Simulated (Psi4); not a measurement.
# BH2SClO (SMILES OB(S)Cl) at PBE/def2-SVPD

What is the vertical electron affinity of BH2SClO at PBE/def2-SVPD? 

The calculation is run with Psi4 1.11.

1 further run of the same task is left out (set aside as unsound or not needed).

**1. Starting point**

BH2SClO has 6 atoms, charge 0, and is taken as a singlet. SMILES: `OB(S)Cl`. The shape is that of a PBE0-D4/def2-TZVP optimisation. This is one conformer, not always the lowest.

Bond lengths: O1–B2 1.348 Å, B2–S3 1.800 Å, B2–Cl4 1.770 Å, O1–H5 0.962 Å, S3–H6 1.344 Å. Angles: O1–B2–S3 121.5°, O1–B2–Cl4 120.9°, S3–B2–Cl4 117.6°, B2–O1–H5 113.2°, B2–S3–H6 94.9°.

**2. The energy at PBE/def2-SVPD**

bclh2os.inp reads:

```
memory 1600 MB

molecule {
  0 1
  O
  B 1 R2
  S 2 R3 1 A3
  Cl 2 R4 1 A4 3 D4
  H 1 R5 2 A5 4 D5
  H 3 R6 2 A6 1 D6

  R2 = 1.348495
  R3 = 1.799906
  A3 = 121.50233
  R4 = 1.770345
  A4 = 120.87666
  D4 = 179.99063
  R5 = 0.961792
  A5 = 113.21796
  D5 = -0.00537
  R6 = 1.343994
  A6 = 94.85877
  D6 = -0.00692
  symmetry c1
}

set puream true
set e_convergence 1e-09
set d_convergence 1e-08
set scf_type pk
set dft_radial_points 99
set dft_spherical_points 590

e, wfn = energy('pbe/def2-SVPD', return_wfn=True)
print_variables()
```

Started as:

```bash
$ psi4 -i bclh2os.inp -o bclh2os.out -n 1
```

bclh2os.out:

```text
[...]
  Running in c1 symmetry.
[...]
  Nuclear repulsion =  185.660798491869826
[...]
  Multiplicity = 1
[...]
  Nalpha       = 24
  Nbeta        = 24
[...]
    Number of basis functions: 113
[...]
   @RKS iter   1:  -958.71093342978588    1.07861e-01   7.07366e-03 ADIIS/DIIS
[...]
   @RKS iter  12:  -958.99599506613822   -1.22782e-11   7.53291e-09 DIIS
[...]
    Orbital Energies [Eh]
    ---------------------
    Doubly Occupied:
       1A   -100.662498     2A    -88.056142     3A    -18.810583
       4A     -9.194442     5A     -7.696126     6A     -7.022742
       7A     -7.016370     8A     -7.015232     9A     -6.608330
      10A     -5.723740    11A     -5.719213    12A     -5.715427
      13A     -0.965782    14A     -0.774639    15A     -0.690125
      16A     -0.535729    17A     -0.448934    18A     -0.406778
      19A     -0.368779    20A     -0.350338    21A     -0.314886
      22A     -0.302901    23A     -0.292475    24A     -0.249561
[...]
  @RKS Final Energy:  -958.99599506613822
   => Energetics <=
    Nuclear Repulsion Energy =            185.6607984918698264
    One-Electron Energy =               -1692.0643906597467776
    Two-Electron Energy =                 614.2445075639867582
    DFT Exchange-Correlation Energy =     -66.8369104622480705
    Empirical Dispersion Energy =           0.0000000000000000
    VV10 Nonlocal Energy =                  0.0000000000000000
    Total Energy =                       -958.9959950661382209
[...]
 Multipole Moments:
 ------------------------------------------------------------------------------------
     Multipole            Electronic (a.u.)      Nuclear  (a.u.)        Total (a.u.)
 ------------------------------------------------------------------------------------
 L = 1.  Multiply by 2.5417464519 to convert [e a0] to [Debye]
 Dipole X            :          0.0002687           -0.0003246           -0.0000559
 Dipole Y            :          2.8716529           -2.7894874            0.0821655
 Dipole Z            :          1.9534754           -2.5807409           -0.6272655
 Magnitude           :                                                    0.6326241
[...]
```

Run time: 27 s. Hardware: 1 thread of Intel Xeon Platinum 8259CL at 2.50GHz (Skylake/Cascade Lake), shared host; peak memory 0.64 GiB.

**3. The doublet anion, same level**

calc.in reads:

```
memory 1.6 GB

molecule {
  -1 2
  O      0.301700     0.908000    -0.627200
  B     -0.232300    -0.218400    -0.112900
  S      0.333000    -0.896100     1.455800
  Cl    -1.520700    -1.084000    -0.964300
  H     -0.088300     1.162600    -1.468700
  H      1.248600     0.063900     1.671200
  units angstrom
  symmetry c1
  no_reorient
  no_com
}

set reference uks
set puream true
set e_convergence 1e-09
set d_convergence 1e-08
set scf_type pk
set dft_radial_points 99
set dft_spherical_points 590
set maxiter 200

energy_value, wavefunction = energy('pbe/def2-SVPD', return_wfn=True)
oeprop(wavefunction, 'LOWDIN_CHARGES', 'MAYER_INDICES', 'MULLIKEN_CHARGES', title='PBE')
```

Started as:

```bash
$ psi4 -i calc.in -o calc.out -n 1
```

calc.out, shortened:

```text
[...]
  Running in c1 symmetry.
[...]
  Nuclear repulsion =  185.660834831533862
[...]
  Multiplicity = 2
[...]
  Nalpha       = 25
  Nbeta        = 24
[...]
    Number of basis functions: 113
[...]
   @UKS iter   1:  -958.43567219406589    3.83123e-01   8.64961e-03 DIIS/ADIIS
[...]
   @UKS iter  17:  -958.97129618426868   -1.26192e-11   4.04782e-09 DIIS
[...]
   @S^2 Observed:                7.502078082E-01
[...]
  @UKS Final Energy:  -958.97129618426868
   => Energetics <=
    Nuclear Repulsion Energy =            185.6608348315338617
    One-Electron Energy =               -1699.1106638471101178
    Two-Electron Energy =                 621.4201500616521798
    DFT Exchange-Correlation Energy =     -66.9416172303446757
    Empirical Dispersion Energy =           0.0000000000000000
    VV10 Nonlocal Energy =                  0.0000000000000000
    Total Energy =                       -958.9712961842686809
[...]
 Multipole Moments:
 ------------------------------------------------------------------------------------
     Multipole            Electronic (a.u.)      Nuclear  (a.u.)        Total (a.u.)
 ------------------------------------------------------------------------------------
 L = 1.  Multiply by 2.5417464519 to convert [e a0] to [Debye]
 Dipole X            :         34.5396468          -34.2257747            0.3138721
 Dipole Y            :         48.1866579          -47.9368716            0.2497863
 Dipole Z            :         -2.6533836            2.8725727            0.2191891
 Magnitude           :                                                    0.4571135
[...]
  Mulliken Charges: (a.u.)
   Center  Symbol    Alpha    Beta     Spin     Total
       1     O     2.19296  4.16229 -1.96933  1.64475
       2     B     7.83404  2.03935  5.79469 -4.87340
       3     S     6.52312  8.26415 -1.74102  1.21273
       4    CL     7.41277  8.75130 -1.33853  0.83594
       5     H     0.66679  0.42599  0.24080 -0.09279
       6     H     0.37032  0.35692  0.01340  0.27276
   Total alpha = 25.00000, Total beta = 24.00000, Total charge = -1.00000
  Lowdin Charges: (a.u.)
   Center  Symbol    Alpha    Beta     Spin     Total
[...]
```

Wall time 52 s (1 thread of Intel Xeon Platinum 8259CL at 2.50GHz (Skylake/Cascade Lake), shared host); peak memory 0.64 GiB.

**4. Results**

At PBE/def2-SVPD:

| quantity | value |
| --- | --- |
| singlet BH2SClO: total energy | -958.99600 Eh |
| singlet BH2SClO: dipole moment | 1.61 D |
| singlet BH2SClO: HOMO energy | -6.79 eV |
| singlet BH2SClO: LUMO energy | -1.20 eV |
| singlet BH2SClO: HOMO–LUMO gap | 5.59 eV |
| doublet anion: total energy | -958.97130 Eh |
| doublet anion: HOMO energy (highest over α and β) | 2.13 eV |
| doublet anion: LUMO energy (lowest over α and β) | 2.55 eV |
| doublet anion: ⟨S²⟩ | 0.750 |
| vertical electron affinity (to the doublet anion) | -0.672 eV |

What this shows: The anion lies 0.67 eV (15.5 kcal/mol) above the neutral: the electron isn't bound at this level, and such a value depends on the basis. Mulliken charges (doublet anion) run from -4.87 on B2 to +1.64 on O1; in a basis this large or diffuse they mean little. The HOMO (doublet anion) lies at positive energy, 2.13 eV, as semi-local functionals often give for anions; only total energies tell whether the electron is bound.
